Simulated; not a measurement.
# Zn2PCl: optical response, part 3 of 4

The task, for Zn2PCl: relax the cell, tighten the relaxation for response calculations, get the dielectric function and estimate band transport.

DFT PBEsol, scalar-relativistic, plane waves, PAW. This is a trial structure built by rule; it need not be a known or stable form of this composition.

## (5) A stricter relaxation, with the smearing for a metal

Response runs need a geometry at rest under their own mesh and occupations; hence this stricter relaxation.

Input file input.yaml:

```yaml
crystal:
  lattice:
    - [1.8393613072, 1.0619557459, 5.9905172098]
    - [-1.8393613072, 1.0619557459, 5.9905172098]
    - [0.0, -2.1239114917, 5.9905172098]
  atoms:
    - { symbol: Zn, position: [0.2316433817, 0.2316433817, 0.2316433817] }
    - { symbol: Zn, position: [0.7683566183, 0.7683566183, 0.7683566183] }
    - { symbol: P, position: [0.5, 0.5, 0.5] }
    - { symbol: Cl, position: [0.0, 0.0, 0.0] }
basis:
  ecutwfc: 420
kpoints:
  mp_grid: { grid: [15, 15, 15] }
hamiltonian:
  xc: pbesol
scf:
  occupations: { method: fermi_dirac, width: 0.15 }
output:
  forces: true
  stress: true
  eigenvalues: true
relax:
  adjacent_minimum: "off"
  f_tol: 0.001
  max_steps: 60
  cell: { stress_tol: 0.01 }
```

Output:

```text
Warning: RAYON_NUM_THREADS=1 ignored (pool sized by the plan → 1); use --threads N
basis.fft_grid_basis auto: the FFT boxes are laid along the combinations [[1, 0, -1], [0, 1, -1], [0, 0, 1]] of the cell's own vectors, 3.679, 3.679 and 6.356 Å long. The dense box has 25×25×45 points. Along the cell's own vectors, as sized, it would have 45×45×45, 3.24 times as many. Of the 12 symmetry operations that the crystal satisfies within crystal.symmetry.tolerance (time reversal apart; of a slab, those that keep its plane) the dense box along the cell's own vectors carries 12, and the one as laid loses 8 of those. basis.fft_grid_basis: typed keeps the cell's own vectors: state it where this run's energies or levels are differenced outside the engine with another run's, or held beside a run that keeps those vectors.
band count auto-derived: 23 (N_el = 36.0; filled up to band 18; 22 by the electrons, moments and atoms)
Engine: dft, x86_64-unknown-linux-gnu
Pseudopotentials: kind: paw
Pseudopotential: Zn, paw, valence charge 12, recommended cutoff 420 eV (normal), Zn.paw
Pseudopotential: P, paw, valence charge 5, recommended cutoff 420 eV (normal), P.paw
Pseudopotential: Cl, paw, valence charge 7, recommended cutoff 420 eV (normal), Cl.paw
Functional definition: PBEsol
  exchange = pbesol_x
  correlation = pbesol_c
Crystal: 4 atoms, lattice volume = 70.208 Å³
Basis set: ecut = 420 eV, 1401 PW (Γ), FFT grids on a1−a3, a2−a3, a3, exchange–correlation on 50×50×90 points (8 copies of the dense FFT grid, shifted against one another)
Bands: 23, of which v1, the nominal top of the filled ones, is band 18 counted from 1 (17 counted from 0)
Symmetry: 12 space group operations
Space group: R-3m (ITA 166), of the structure as read, at distance tolerance 4.1e-5 Å
k-points: 344 of 3375
Non-local potential: Zn, projectors of the file, l = 0: 2, l = 1: 2, l = 2: 3, l = 3: 1
Non-local potential: P, projectors of the file, l = 0: 2, l = 1: 2, l = 2: 2
Non-local potential: Cl, projectors of the file, l = 0: 2, l = 1: 2, l = 2: 2
PAW form: soft (Blöchl's): semilocal exchange-correlation on the pseudo side does not see the compensation charge
PAW frozen core: Zn, regenerated for the run's functional, and the local potential with it (the file was generated under x = pbe(κ = 0.804, μ = 0.2195149727645171), c = pbe(β = 0.06672455060314922))
PAW frozen core: P, regenerated for the run's functional, and the local potential with it (the file was generated under x = pbe(κ = 0.804, μ = 0.2195149727645171), c = pbe(β = 0.06672455060314922))
PAW frozen core: Cl, regenerated for the run's functional, and the local potential with it (the file was generated under x = pbe(κ = 0.804, μ = 0.2195149727645171), c = pbe(β = 0.06672455060314922))
PAW one-centre angular grid: Zn, 590 points (default); XC on 64 Gauss nodes
PAW one-centre angular grid: P, 110 points (default); XC on 64 Gauss nodes
PAW one-centre angular grid: Cl, 110 points (default); XC on 64 Gauss nodes
Initial density: superposition of atomic densities (neutral atoms: chi_scale 0, normalization atom), corrected by the library's trained network
Initial wavefunctions: pseudopotential atomic-orbital guess
Functional: x = pbesol(κ = 0.804, μ = 0.12345679012345678), c = pbesol(β = 0.046)
SCF iter   1: F=—  HF=-8363.973586 eV  |F-HF|=—  |Δ(HF+E_count)|=         —  Δρ=7.32e-3  dr2=3.48e-2  ethr=1.77e-3  ⟨swp⟩=6.0  Hψ=42002  notcnv=0
preconditioner: auto → Kerker (q_TF=auto, 2.441 Å⁻¹)  [metal: Δε(μ)=0.010 eV  Ē_g=10.738 eV  σ=0.150 eV  W_gap=0.02  n_scr=22 (ndim 8)  ℏωp=26.6 eV  f_vac=0.002  D(μ)=0.69/eV (n_scr^D=2)]
SCF iter   2: F=—  HF=-8363.964259 eV  |F-HF|=—  |Δ(HF+E_count)|=   9.33e-3  Δρ=2.96e-3  dr2=9.58e-3  ethr=9.67e-5  ⟨swp⟩=2.1  Hψ=15474  notcnv=0
SCF iter   3: F=—  HF=-8363.962112 eV  |F-HF|=—  |Δ(HF+E_count)|=   2.15e-3  Δρ=2.17e-3  dr2=2.28e-3  ethr=2.66e-5  ⟨swp⟩=2.0  Hψ=13438  notcnv=0
SCF iter   4: F=—  HF=-8363.961267 eV  |F-HF|=—  |Δ(HF+E_count)|=   8.45e-4  Δρ=5.23e-4  dr2=1.40e-4  ethr=6.32e-6  ⟨swp⟩=2.0  Hψ=13272  notcnv=0
SCF iter   5: F=—  HF=-8363.961319 eV  |F-HF|=—  |Δ(HF+E_count)|=   5.16e-5  Δρ=1.53e-4  dr2=2.29e-5  ethr=3.88e-7  ⟨swp⟩=2.0  Hψ=14122  notcnv=0
SCF iter   6: F=—  HF=-8363.961313 eV  |F-HF|=—  |Δ(HF+E_count)|=   6.03e-6  Δρ=5.88e-5  dr2=2.93e-6  ethr=6.35e-8  ⟨swp⟩=2.0  Hψ=14101  notcnv=0
SCF iter   7: F=—  HF=-8363.961313 eV  |F-HF|=—  |Δ(HF+E_count)|=   4.66e-8  Δρ=2.08e-5  dr2=6.82e-7  ethr=8.14e-9  ⟨swp⟩=2.2  Hψ=11192  notcnv=0
SCF iter   8: F=-8363.961312 eV  HF=-8363.961313 eV  |F-HF|=6.24e-8  |Δ(HF+E_count)|=   1.10e-7  Δρ=4.87e-6  dr2=8.13e-8  ethr=2.78e-10  ⟨swp⟩=5.7  Hψ=41121  notcnv=0
SCF 1 converged in 8 iterations: F = -8363.961312 eV  dr2 = 8.13e-8
relax step   1: F+E_penalty+E_count = -8363.96131245 eV  Δ(F+E_penalty+E_count) = +0.000e0 eV  max|allowed force component| = 1.629e-2 eV/Å  Δτ_max = 0.0000 Å  P = +0.022 GPa  Ω = 70.208 Å³  (8 SCF iters, dr2 threshold 1.00e-7 eV, accepted)
Crystal: 4 atoms, lattice volume = 70.193 Å³
Initial density: handed on by an earlier stage of this run
Initial wavefunctions: those handed on with the density
iter 1 solved again at ethr=5.27e-8 eV; its pass at ethr=3.10e-3 eV (dr2=1.90e-5 eV) is discarded
SCF iter   1: F=—  HF=-8363.961397 eV  |F-HF|=—  |Δ(HF+E_count)|=         —  Δρ=2.05e-4  dr2=1.78e-5  ethr=5.27e-8  ⟨swp⟩=2.9  Hψ=43127  notcnv=0
preconditioner: auto → Kerker (q_TF=auto, 2.441 Å⁻¹)  [metal: Δε(μ)=0.009 eV  Ē_g=10.790 eV  σ=0.150 eV  W_gap=0.01  n_scr=22 (ndim 8)  ℏωp=26.6 eV  f_vac=0.000  D(μ)=0.68/eV (n_scr^D=2)]
SCF iter   2: F=—  HF=-8363.961386 eV  |F-HF|=—  |Δ(HF+E_count)|=   1.04e-5  Δρ=1.06e-4  dr2=5.14e-6  ethr=4.94e-8  ⟨swp⟩=2.2  Hψ=13204  notcnv=0
SCF iter   3: F=—  HF=-8363.961385 eV  |F-HF|=—  |Δ(HF+E_count)|=   1.57e-6  Δρ=3.89e-5  dr2=1.67e-6  ethr=1.43e-8  ⟨swp⟩=2.0  Hψ=11561  notcnv=0
SCF iter   4: F=—  HF=-8363.961384 eV  |F-HF|=—  |Δ(HF+E_count)|=   5.05e-7  Δρ=1.63e-5  dr2=6.80e-7  ethr=4.63e-9  ⟨swp⟩=2.0  Hψ=12060  notcnv=0
SCF iter   5: F=—  HF=-8363.961384 eV  |F-HF|=—  |Δ(HF+E_count)|=   1.77e-7  Δρ=5.37e-6  dr2=8.70e-8  ethr=1.89e-9  ⟨swp⟩=3.0  Hψ=13827  notcnv=0
SCF iter   6: F=-8363.961384 eV  HF=-8363.961384 eV  |F-HF|=3.06e-9  |Δ(HF+E_count)|=   2.06e-8  Δρ=1.94e-6  dr2=7.37e-9  ethr=5.19e-11  ⟨swp⟩=4.7  Hψ=40330  notcnv=0
SCF 2 converged in 6 iterations: F = -8363.961384 eV  dr2 = 7.37e-9
relax step   2: F+E_penalty+E_count = -8363.96138410 eV  Δ(F+E_penalty+E_count) = -7.165e-5 eV  max|allowed force component| = 5.575e-3 eV/Å  Δτ_max = 0.0021 Å  P = +0.016 GPa  Ω = 70.193 Å³  energy of the carried Pulay correction = +6.407e-6 eV  (6 SCF iters, dr2 threshold 1.87e-8 eV, accepted)
iter 1 solved again at ethr=1.05e-8 eV; its pass at ethr=3.10e-3 eV (dr2=3.79e-6 eV) is discarded
SCF iter   1: F=—  HF=-8363.961394 eV  |F-HF|=—  |Δ(HF+E_count)|=         —  Δρ=9.08e-5  dr2=3.89e-6  ethr=1.05e-8  ⟨swp⟩=2.4  Hψ=37757  notcnv=0
preconditioner: auto → Kerker (q_TF=auto, 2.441 Å⁻¹)  [metal: Δε(μ)=0.003 eV  Ē_g=10.788 eV  σ=0.150 eV  W_gap=0.00  n_scr=22 (ndim 8)  ℏωp=26.6 eV  f_vac=0.000  D(μ)=0.68/eV (n_scr^D=2)]
SCF iter   2: F=—  HF=-8363.961389 eV  |F-HF|=—  |Δ(HF+E_count)|=   4.90e-6  Δρ=4.60e-5  dr2=1.03e-6  ethr=1.05e-8  ⟨swp⟩=2.0  Hψ=13336  notcnv=0
SCF iter   3: F=—  HF=-8363.961389 eV  |F-HF|=—  |Δ(HF+E_count)|=   3.40e-7  Δρ=1.91e-5  dr2=3.54e-7  ethr=2.87e-9  ⟨swp⟩=2.0  Hψ=11801  notcnv=0
SCF iter   4: F=—  HF=-8363.961389 eV  |F-HF|=—  |Δ(HF+E_count)|=   1.12e-7  Δρ=7.14e-6  dr2=1.37e-7  ethr=9.83e-10  ⟨swp⟩=2.0  Hψ=12169  notcnv=0
SCF iter   5: F=—  HF=-8363.961389 eV  |F-HF|=—  |Δ(HF+E_count)|=   3.10e-8  Δρ=2.50e-6  dr2=2.07e-8  ethr=3.80e-10  ⟨swp⟩=2.9  Hψ=14283  notcnv=0
SCF iter   6: F=-8363.961389 eV  HF=-8363.961389 eV  |F-HF|=4.37e-10  |Δ(HF+E_count)|=   4.67e-9  Δρ=8.28e-7  dr2=1.09e-9  ethr=5.40e-12  ⟨swp⟩=4.4  Hψ=39234  notcnv=0
SCF 3 converged in 6 iterations: F = -8363.961389 eV  dr2 = 1.09e-9
relax step   3: F+E_penalty+E_count = -8363.96138875 eV  Δ(F+E_penalty+E_count) = -4.654e-6 eV  max|allowed force component| = 3.716e-4 eV/Å  Δτ_max = 0.0009 Å  P = +0.002 GPa  Ω = 70.193 Å³  energy of the carried Pulay correction = +6.402e-6 eV  (6 SCF iters, dr2 threshold 1.94e-9 eV, accepted)
Initial wavefunctions: pseudopotential atomic-orbital guess (no wavefunctions were taken with the density)
iter 1 solved again at ethr=2.21e-7 eV; its pass at ethr=3.10e-3 eV (dr2=7.97e-5 eV) is discarded
SCF iter   1: F=—  HF=-8363.961384 eV  |F-HF|=—  |Δ(HF+E_count)|=         —  Δρ=2.72e-5  dr2=1.21e-8  ethr=2.21e-7  ⟨swp⟩=3.1  Hψ=61057  notcnv=0
eigensolver tolerance schedule: the retry pair's looser diagonalisation over-reported the residual by 6592.00 of it (diagonalisation noise at 0.89 of the residual, at the tolerance the schedule requests for it); recorded, not acted on — ethr = c·dr2/N_el stays at c = 1.0e-1
SCF iter   2: F=—  HF=-8363.961382 eV  |F-HF|=—  |Δ(HF+E_count)|=   2.06e-6  Δρ=1.38e-5  dr2=3.57e-9  ethr=3.36e-11  ⟨swp⟩=3.1  Hψ=16633  notcnv=0
SCF iter   3: F=—  HF=-8363.961382 eV  |F-HF|=—  |Δ(HF+E_count)|=   4.92e-7  Δρ=1.53e-6  dr2=7.86e-10  ethr=9.90e-12  ⟨swp⟩=2.0  Hψ=11889  notcnv=0
SCF iter   4: F=—  HF=-8363.961382 eV  |F-HF|=—  |Δ(HF+E_count)|=   2.09e-9  Δρ=2.66e-7  dr2=2.27e-10  ethr=2.18e-12  ⟨swp⟩=2.0  Hψ=13219  notcnv=0
SCF iter   5: F=—  HF=-8363.961382 eV  |F-HF|=—  |Δ(HF+E_count)|=  8.55e-11  Δρ=2.42e-7  dr2=1.17e-10  ethr=1.00e-12  ⟨swp⟩=1.1  Hψ=7949  notcnv=0
SCF iter   6: F=—  HF=-8363.961382 eV  |F-HF|=—  |Δ(HF+E_count)|=  4.18e-11  Δρ=1.16e-7  dr2=6.69e-12  ethr=1.00e-12  ⟨swp⟩=1.3  Hψ=8117  notcnv=0
SCF iter   7: F=-8363.961382 eV  HF=-8363.961382 eV  |F-HF|=0.00e0  |Δ(HF+E_count)|=    0.00e0  Δρ=3.81e-8  dr2=6.41e-13  ethr=1.00e-12  ⟨swp⟩=7.6  Hψ=41519  notcnv=0
SCF 4 converged in 7 iterations: F = -8363.961382 eV  dr2 = 6.41e-13
relax step   4: F+E_penalty+E_count = -8363.96138206 eV  Δ(F+E_penalty+E_count) = +6.692e-6 eV  max|allowed force component| = 3.812e-4 eV/Å  Δτ_max = 0.0000 Å  P = +0.002 GPa  Ω = 70.193 Å³  stress off target by 2.41e-3 GPa  SCF on the basis re-selected at this cell (its energy is not comparable with the rows above)  (7 SCF iters)
basis re-selected at this cell: Δ(F+E_penalty+E_count) = +6.692e-6 eV, ΔP = -0.000 GPa vs the last step (what re-selecting the basis moved, of the pressure what is left beyond the Pulay correction that the steps carried, after the strain that the cell walked since its last selection, with what the two solves' SCF thresholds leave and, on support functions, any second-order correction that the steps lacked; it is no measure of the basis error at this ecutwfc). This SCF's stress stands 2.41e-3 GPa from its target on what of the cell is left free (relax.cell.stress_tol is 1.00e-2 GPa) and its largest allowed force component is 3.81e-4 eV/Å (relax.f_tol is 1.00e-3 eV/Å): within both
SCF converged after 7 iterations
Free energy (F): -8363.961382 eV
Harris-Foulkes:  -8363.961382 eV  (|F-HF|=0.00e0)
Internal energy: -8363.910990 eV  (E = F + TS)
E sigma→0 (E₀):  -8363.936186 eV
Entropy (-TS):   -0.050392 eV (-12.598 meV/atom)
Fermi energy:    8.133875 eV
--- Per-component energies (eV) ---
  E_band       = 53.265876
  E_kinetic    = 493.288444
  E_local      = -3852.926095  (includes V_loc(G=0)·N_el)
  E_nonlocal   = 1295.218653
  E_hartree    = 1601.619534
  E_xc         = -437.807696
  E_vxc        = -286.394860  (∫ρ·V_xc dr)
  E_paw        = -4778.784533  (= ΣΔE_a)
  E_vpaw       = -799.158703  (= ΣTr[D̂ρ^β])
  E_aug_tail   = -0.000643  (compensation charges beyond the density's cutoff)
  E_ewald      = -2686.237893
  E_core_change = 1.719238  (= ΣΔE_core)
  E_smearing   = -0.050392  (= −TS)
  E_closure    = 0.000000  (closes the sum)
  Σ components = -8363.961382   (vs F -8363.961382, Δ=0.00e0)
--- Forces (eV/Å), atoms counted from 1 ---
  atom   1  Zn    -0.00000000    -0.00000000    -0.00038123
  atom   2  Zn     0.00000000     0.00000000     0.00038123
  atom   3  P     -0.00000000     0.00000000     0.00000000
  atom   4  Cl    -0.00000000     0.00000000     0.00000000
  max |Σ_I F_I| component: 4.63e-18 eV/Å
--- Stress (GPa, compression-positive) ---
        0.002406       0.000000       0.000000
        0.000000       0.002406      -0.000000
        0.000000      -0.000000       0.002142
  P = ⅓ Tr σ = 0.0023 GPa (0.023 kbar)
--- Band table (eV; the first three rows and the last of 344) ---
  k-point 0: bands = ["-8.1177", "-3.7707", "0.3344", "0.6482", "0.6482", "0.9436", "0.9436", "1.0391", "1.0391", "1.0881", "1.2264", "1.2264", "1.9016", "5.0771", "5.0771", "6.5811", "8.5295", "8.5295", "8.8085", "11.4869", "12.4397", "12.4397", "14.4677"]
  k-point 1: bands = ["-8.0977", "-3.7326", "0.3693", "0.6545", "0.6558", "0.9375", "0.9436", "1.0279", "1.0429", "1.0835", "1.2261", "1.2310", "1.9313", "4.8931", "5.0523", "6.5632", "7.9797", "8.3996", "9.1110", "11.7725", "12.2409", "12.6380", "14.6634"]
  k-point 2: bands = ["-8.0404", "-3.6197", "0.4555", "0.6714", "0.6798", "0.9234", "0.9438", "0.9999", "1.0551", "1.0731", "1.2252", "1.2436", "2.0243", "4.4510", "4.9831", "6.4891", "6.9931", "8.0809", "9.6894", "11.3248", "12.8734", "13.1449", "14.6101"]
  k-point 343: bands = ["-8.0576", "-3.9922", "0.6793", "0.6898", "0.7029", "0.9517", "0.9544", "0.9802", "0.9950", "1.0865", "1.2118", "1.2155", "3.2403", "3.8120", "5.0351", "5.0746", "8.0490", "8.3976", "11.6422", "11.8387", "12.6807", "12.8640", "13.1708"]
--- Relaxed structure (3 steps of the walk, 3 accepted, 1 SCFs on fresh bases) ---
  F+E_penalty+E_count = -8363.96138206 eV   max|allowed force component| = 3.812e-4 eV/Å   (the final SCF, on the basis selected at the relaxed cell)
  cell:  # Å, volume = 70.1931 Å³
    - [1.8382177606111623, 1.0612955189346895, 5.996666120548983]
    - [-1.8382177606111623, 1.0612955189346895, 5.996666120548983]
    - [-6.917529458037012e-35, -2.122591037819327, 5.996666120557841]
  atoms:
    - { symbol: Zn, position: [0.23180728052980296, 0.23180728052980296, 0.231807280529803] }
    - { symbol: Zn, position: [0.7681927194701971, 0.7681927194701971, 0.7681927194701971] }
    - { symbol: P, position: [0.5, 0.5, 0.5000000000000001] }
    - { symbol: Cl, position: [1.206576031758248e-20, 1.2065760317582489e-20, 1.2065760317866534e-20] }
```

It took 69 s on 1 thread of an x86-64 CPU, shared host; peak memory 0.76 GiB.

Step by step:

```
step  E - E(step 1) (eV/cell)  largest force component (eV/Å)  pressure (GPa)  volume (Å³)
   1                   0.0000                          0.0163            0.02        70.21
   2                  -0.0001                          0.0056            0.02        70.19
   3                  -0.0001                          0.0004            0.00        70.19
   4                  -0.0001                          0.0004            0.00        70.19
```

Step 1 is the start. Step 4 repeats the geometry before it on a plane-wave basis chosen anew for that cell, so its energy need not be comparable with the rows above.

Lengths and angles in the start's conventional setting:

|  | before | after | change |
| --- | --- | --- | --- |
| a (Å) | 3.679 | 3.676 | -0.1 % |
| b (Å) | 3.679 | 3.676 | -0.1 % |
| c (Å) | 17.972 | 17.990 | +0.1 % |
| volume (Å³/atom) | 17.55 | 17.55 | 0.0 % |
| shortest distance (Å) | 2.424 | 2.425 | 0.0 % |
| space group (0.01 Å) | R-3m | R-3m | same |

Forces and stress were held to the start's 12 operations: a distortion of lower symmetry was not tested.

[end of part 3 of 4]
